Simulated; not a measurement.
# BO2: a trial structure relaxed

Aim: relax BO2 from this start, cubic Laves (C15) type (Fd-3m, No. 227), and see where it ends.

Computed with an electronic-structure code (DFT PBE, scalar-relativistic, plane waves, PAW, unless a step's input says otherwise).

### Step 1. Starting point

Symmetry: Fd-3m, No. 227, cubic system. Conventional cell: a = 5.583 Å, b = 5.583 Å, c = 5.583 Å, α = 90.00°, β = 90.00°, γ = 90.00°. Around B (site symmetry -43m) lie 12 O at 2.31 Å and 4 B at 2.42 Å. O (site symmetry -3m) has 6 O at 1.97 Å as nearest neighbours.

Structure file:

```
B O
1.0
     0.00000    2.79164    2.79164
     2.79164    0.00000    2.79164
     2.79164    2.79164    0.00000
B O
2 4
Direct
  0.00000 0.00000 0.00000
  0.25000 0.25000 0.25000
  0.62500 0.62500 0.62500
  0.12500 0.62500 0.62500
  0.62500 0.62500 0.12500
  0.62500 0.12500 0.62500
```

(A quick probe on a coarse mesh, which set the mesh and smearing, is not shown.)

### Step 3. Rough relaxation on the coarse mesh

The input, input.yaml:

```yaml
crystal:
  lattice:
    - [0.0, 2.7916374903, 2.7916374903]
    - [2.7916374903, 0.0, 2.7916374903]
    - [2.7916374903, 2.7916374903, 0.0]
  atoms:
    - { symbol: B, position: [0.0, 0.0, 0.0] }
    - { symbol: B, position: [0.25, 0.25, 0.25] }
    - { symbol: O, position: [0.625, 0.625, 0.625] }
    - { symbol: O, position: [0.125, 0.625, 0.625] }
    - { symbol: O, position: [0.625, 0.625, 0.125] }
    - { symbol: O, position: [0.625, 0.125, 0.625] }
basis:
  ecutwfc: 420
kpoints:
  mp_grid: { grid: [6, 6, 6] }
hamiltonian:
  xc: pbe
scf:
  occupations: { method: gaussian, width: 0.1 }
  lower_state_search: "off"
output:
  forces: true
  stress: true
  eigenvalues: true
relax:
  adjacent_minimum: "off"
  f_tol: 0.04
  max_steps: 70
  cell: { stress_tol: 0.4 }
```

Further runs follow: full relaxation; reference for the rattle test; rattled and relaxed without symmetry; probe: one point at the start (the lower structure); relaxing cell and atoms (the lower structure).

**Question.** What will these runs give? Wanted: for each run, candidate; start; space group at the end; atoms; volume; energy above the lowest; formation energy.

**Answer**, as computed:

Formation energies count from the elements, computed with the same settings in runs not shown here.

| candidate | start | space group at the end | atoms | volume (Å³/atom) | energy above the lowest (meV/atom) | gap on the mesh (eV) | formation energy (eV/atom) |
| --- | --- | --- | --- | --- | --- | --- | --- |
| A' | from a rattle test | P1 | 6 | 10.72 | 0.0 | 0.00 | -1.563 |
| A | cubic Laves (C15) type (Fd-3m, No. 227) | Fd-3m | 6 | 9.23 | 4043.3 | 0.00 | +2.480 |

What this shows: A' (P1) is lowest, 4043 meV/atom under A. Other structures, not tried here, may lie lower. With -1.56 eV/atom the lowest lies under the elements, which doesn't yet make it stable against other compounds of them. The runs have no spin, so no magnetic state was tried.

Wall time of the runs with 6 atoms in the input, where recorded: PBE single point (3 runs), 0.67 to 7 s each; PBE cell relaxation (4 runs), 5.8 s to 3.2 min each. They ran on one thread (processor not recorded). Each time covers all that its run computed. The program was a development build.
